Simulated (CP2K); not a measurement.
# PBE/DZVP-MOLOPT-SR-GTH (core potential) run of CH5FGeO (SMILES [CH3][GeH]([OH])[F])

What is the energy change on altering one bond length of CH5FGeO at PBE/DZVP-MOLOPT-SR-GTH (core potential)? 

The calculation is run with CP2K 2026.2.

3 further runs of the same task are left out: 1 that didn't finish, 2 set aside as unsound or not needed.

### 1 Starting point

The species is CH5FGeO (9 atoms), meant as a singlet with charge 0. SMILES: `[CH3][GeH]([OH])[F]`. The shape is that of a PBE0-D4/def2-TZVP optimisation. This is one conformer, not always the lowest.

Bond lengths: C1–Ge2 1.923 Å, Ge2–O3 1.766 Å, Ge2–F4 1.745 Å, C1–H5 1.090 Å, C1–H6 1.091 Å, C1–H7 1.090 Å, Ge2–H8 1.538 Å, O3–H9 0.960 Å. Some angles: C1–Ge2–O3 107.0°, C1–Ge2–F4 108.4°, O3–Ge2–F4 106.8°, C1–Ge2–H8 118.4°, O3–Ge2–H8 111.2°, F4–Ge2–H8 104.4°, Ge2–C1–H5 108.9°, Ge2–C1–H6 110.1°, Ge2–C1–H7 110.2°, Ge2–O3–H9 113.6°.

### 2 The energy at PBE/DZVP-MOLOPT-SR-GTH (core potential)

File run.inp:

```
&global
  project run
  run_type ENERGY
  print_level MEDIUM
&end global
&force_eval
  method Quickstep
  &dft
    basis_set_file_name BASIS_MOLOPT
    potential_file_name GTH_POTENTIALS
    &qs
      method GPW
      eps_default 1.0E-10
    &end qs
    &mgrid
      cutoff 400
      rel_cutoff 50
      ngrids 4
    &end mgrid
    &poisson
      periodic NONE
      poisson_solver MULTIPOLE
    &end poisson
    &scf
      scf_guess ATOMIC
      eps_scf 1.0E-06
      max_scf 150
      added_mos 5
      &diagonalization
        algorithm STANDARD
      &end diagonalization
      &mixing
        method BROYDEN_MIXING
        alpha 0.3
        nbuffer 8
      &end mixing
    &end scf
    &xc
      &xc_functional PBE
      &end xc_functional
    &end xc
    &print
      &moments
        periodic F
        reference COM
        max_moment 1
      &end moments
      &mo ON
        energies T
        occupation_numbers T
        ndigits 6
        &each
          qs_scf 0
        &end each
        add_last NUMERIC
      &end mo
      &hirshfeld OFF
      &end hirshfeld
    &end print
  &end dft
  &subsys
    &cell
      abc 10 10.3 10.2
      periodic NONE
    &end cell
    &coord
      C     -0.669000     0.976900    -0.584200
      Ge     0.088300    -0.643700     0.121500
      O      1.270000    -0.170700     1.345500
      F      0.974400    -1.438600    -1.153800
      H      0.138900     1.624900    -0.924600
      H     -1.237900     1.493500     0.189700
      H     -1.327100     0.751300    -1.423500
      H     -0.865500    -1.725100     0.656800
      H      1.716500    -0.914700     1.755500
    &end coord
    &topology
      &center_coordinates
      &end center_coordinates
    &end topology
    &kind C
      basis_set DZVP-MOLOPT-SR-GTH-q4
      potential GTH-PBE-q4
    &end kind
    &kind Ge
      basis_set DZVP-MOLOPT-SR-GTH-q4
      potential GTH-PBE-q4
    &end kind
    &kind O
      basis_set DZVP-MOLOPT-SR-GTH-q6
      potential GTH-PBE-q6
    &end kind
    &kind F
      basis_set DZVP-MOLOPT-SR-GTH-q7
      potential GTH-PBE-q7
    &end kind
    &kind H
      basis_set DZVP-MOLOPT-SR-GTH-q1
      potential GTH-PBE-q1
    &end kind
  &end subsys
&end force_eval
```

Started as:

```bash
$ OMP_NUM_THREADS=1 cp2k.psmp -i run.inp > run.out 2>&1
```

Output:

```text
CP2K| version string:                                       CP2K version 2026.2
[...]
 GLOBAL| Method name                                                        CP2K
[...]
 GLOBAL| Run type                                                         ENERGY
[...]
 DFT| Spin restricted Kohn-Sham (RKS) calculation                            RKS
 DFT| Multiplicity                                                             1
[...]
 DFT| Charge                                                                   0
[...]
 FUNCTIONAL| PBE:
 QS| Method:                                                                 GPW
[...]
 QS| Density cutoff [a.u.]:                                                200.0
[...]
 QS| Relative density cutoff [a.u.]:                                        25.0
[...]
                             - Atoms:                                          9
[...]
                             - Spherical basis functions:                     77
[...]
 Number of electrons:                                                         26
[...]
     1 NoMix/Diag. 0.30E+00    2.1     0.94595046       -52.0938509236 -5.21E+01
[...]
    17 Broy./Diag. 0.30E+00    3.1     0.00000070       -52.8811699923  1.88E-06
  *** SCF run converged in    17 steps ***
[...]
  Overlap energy of the core charge distribution:               0.00000188064229
  Self energy of the core charge distribution:               -134.58438172318137
  Core Hamiltonian energy:                                     38.74685874831444
  Hartree energy:                                              55.87740805539764
  Exchange-correlation energy:                                -12.92105695345644
  Total energy:                                               -52.88116999228343
[...]
                     Mulliken Population Analysis
 #  Atom  Element  Kind  Atomic population                           Net charge
       1     C        1          4.404371                             -0.404371
       2     Ge       2          3.075235                              0.924765
       3     O        3          6.506526                             -0.506526
       4     F        4          7.472613                             -0.472613
       5     H        5          0.911699                              0.088301
       6     H        5          0.916967                              0.083033
       7     H        5          0.916270                              0.083730
       8     H        5          0.930975                              0.069025
       9     H        5          0.865343                              0.134657
 # Total charge                             26.000000                 -0.000000
[...]
  Dipole moment [Debye]
    X= -0.1880633E+01 Y=  0.1870955E+00 Z=  0.1029718E+01  Total=      2.1522327
 ENERGY| Total FORCE_EVAL ( QS ) energy [hartree]            -52.881169992283432
[...]
```

Wall time 53 s (1 thread of Intel Xeon at 2.70GHz, shared host); peak memory 1.5 GiB.

### 3 The distorted shape at the same level

File run.inp:

```
&FORCE_EVAL
  METHOD Quickstep
  &DFT
    BASIS_SET_FILE_NAME BASIS_MOLOPT
    POTENTIAL_FILE_NAME GTH_POTENTIALS
    &QS
      METHOD GPW
      EPS_DEFAULT 1.0E-10
    &END
    &MGRID
      CUTOFF 400
      REL_CUTOFF 50
      NGRIDS 4
    &END
    &POISSON
      PERIODIC NONE
      POISSON_SOLVER MULTIPOLE
    &END
    &SCF
      SCF_GUESS ATOMIC
      EPS_SCF 1.0E-06
      MAX_SCF 40
      &OT
        MINIMIZER DIIS
        PRECONDITIONER FULL_SINGLE_INVERSE
      &END
      &OUTER_SCF
        EPS_SCF 1.0E-06
        MAX_SCF 8
      &END
    &END
    &XC
      &XC_FUNCTIONAL PBE
      &END
    &END
    &PRINT
      &MOMENTS
        PERIODIC F
        REFERENCE COM
        MAX_MOMENT 1
      &END
      &MO_CUBES
        NLUMO 3
        NHOMO -1
        WRITE_CUBE F
      &END
      &HIRSHFELD OFF
      &END
    &END
  &END
  &SUBSYS
    &CELL
      ABC 10 10.7 10.9
      PERIODIC NONE
    &END
    &COORD
      UNIT bohr
      C     -2.6038385     3.0478089     0.8240283
      Ge    -1.1727489    -0.0146813     2.1576080
      O      1.0603404     0.8791592     4.4706328
      F      1.8413491    -2.7185600    -2.1803660
      H     -1.0771288     4.2723514     0.1807655
      H     -3.6789037     4.0240414     2.2864874
      H     -3.8474673     2.6214867    -0.7620188
      H     -2.9751697    -2.0582311     3.1691784
      H      1.9041032    -0.5267971     5.2454205
    &END
    &TOPOLOGY
      &CENTER_COORDINATES
      &END
    &END
    &KIND C
      BASIS_SET DZVP-MOLOPT-SR-GTH-q4
      POTENTIAL GTH-PBE-q4
    &END
    &KIND Ge
      BASIS_SET DZVP-MOLOPT-SR-GTH-q4
      POTENTIAL GTH-PBE-q4
    &END
    &KIND O
      BASIS_SET DZVP-MOLOPT-SR-GTH-q6
      POTENTIAL GTH-PBE-q6
    &END
    &KIND F
      BASIS_SET DZVP-MOLOPT-SR-GTH-q7
      POTENTIAL GTH-PBE-q7
    &END
    &KIND H
      BASIS_SET DZVP-MOLOPT-SR-GTH-q1
      POTENTIAL GTH-PBE-q1
    &END
  &END
&END

&GLOBAL
  PROJECT run
  RUN_TYPE ENERGY
  PRINT_LEVEL MEDIUM
&END
```

Started as:

```bash
$ OMP_NUM_THREADS=1 cp2k.psmp run.inp > run.out
```

Output, shortened:

```text
CP2K| version string:                                       CP2K version 2026.2
[...]
 GLOBAL| Method name                                                        CP2K
[...]
 GLOBAL| Run type                                                         ENERGY
[...]
 DFT| Spin restricted Kohn-Sham (RKS) calculation                            RKS
 DFT| Multiplicity                                                             1
[...]
 DFT| Charge                                                                   0
[...]
 FUNCTIONAL| PBE:
 QS| Method:                                                                 GPW
[...]
 QS| Density cutoff [a.u.]:                                                200.0
[...]
 QS| Relative density cutoff [a.u.]:                                        25.0
[...]
                             - Atoms:                                          9
[...]
                             - Spherical basis functions:                     77
[...]
 Number of electrons:                                                         26
[...]
     1 OT DIIS     0.80E-01    2.8     0.17461631       -50.6194982226 -5.06E+01
[...]
    37 OT DIIS     0.80E-01    3.6     0.00000095       -52.7483933832 -4.43E-10
  *** SCF run converged in    37 steps ***
[...]
  Overlap energy of the core charge distribution:               0.00000176093065
  Self energy of the core charge distribution:               -134.58438172318137
  Core Hamiltonian energy:                                     38.33568169632191
  Hartree energy:                                              56.26695285870653
  Exchange-correlation energy:                                -12.76664797601994
  Total energy:                                               -52.74839338324223
[...]
                     Mulliken Population Analysis
 #  Atom  Element  Kind  Atomic population                           Net charge
       1     C        1          4.373171                             -0.373171
       2     Ge       2          3.153471                              0.846529
       3     O        3          6.447884                             -0.447884
       4     F        4          7.552438                             -0.552438
[...]
  Dipole moment [Debye]
    X= -0.4570130E+01 Y=  0.3026456E+01 Z=  0.5169381E+01  Total=      7.5344559
[...]
 HOMO - LUMO gap [eV] :    0.828522
 ENERGY| Total FORCE_EVAL ( QS ) energy [hartree]            -52.748393383242231
[...]
```

It took 2 min on 1 thread of Intel Xeon at 2.70GHz, shared host; peak memory 0.96 GiB.

### 4 Outcome

Level: PBE/DZVP-MOLOPT-SR-GTH (core potential).

```
                                                          quantity         value
                                         first shape: total energy  -52.88117 Eh
                                        first shape: dipole moment        2.15 D
                                          first shape: HOMO energy      -7.22 eV
                                          first shape: LUMO energy       0.29 eV
                                        first shape: HOMO–LUMO gap       7.51 eV
                                     distorted shape: total energy  -52.74839 Eh
                                    distorted shape: dipole moment        7.53 D
                                      distorted shape: HOMO energy      -5.22 eV
                                      distorted shape: LUMO energy      -4.39 eV
                                    distorted shape: HOMO–LUMO gap       0.83 eV
energy change with the Ge2–F4 bond stretched from 1.745 to 3.140 Å      3.613 eV
```

What this shows: One bond (distorted shape) is far stretched, which a spin-restricted single reference describes badly; a broken-symmetry solution may lie lower. With the Ge2–F4 bond stretched from 1.745 to 3.140 Å the energy rises by 3.61 eV (349 kJ/mol). The first shape isn't relaxed at this level, so the change isn't measured from a minimum. A restricted reference can't describe the breaking bond well at this length.
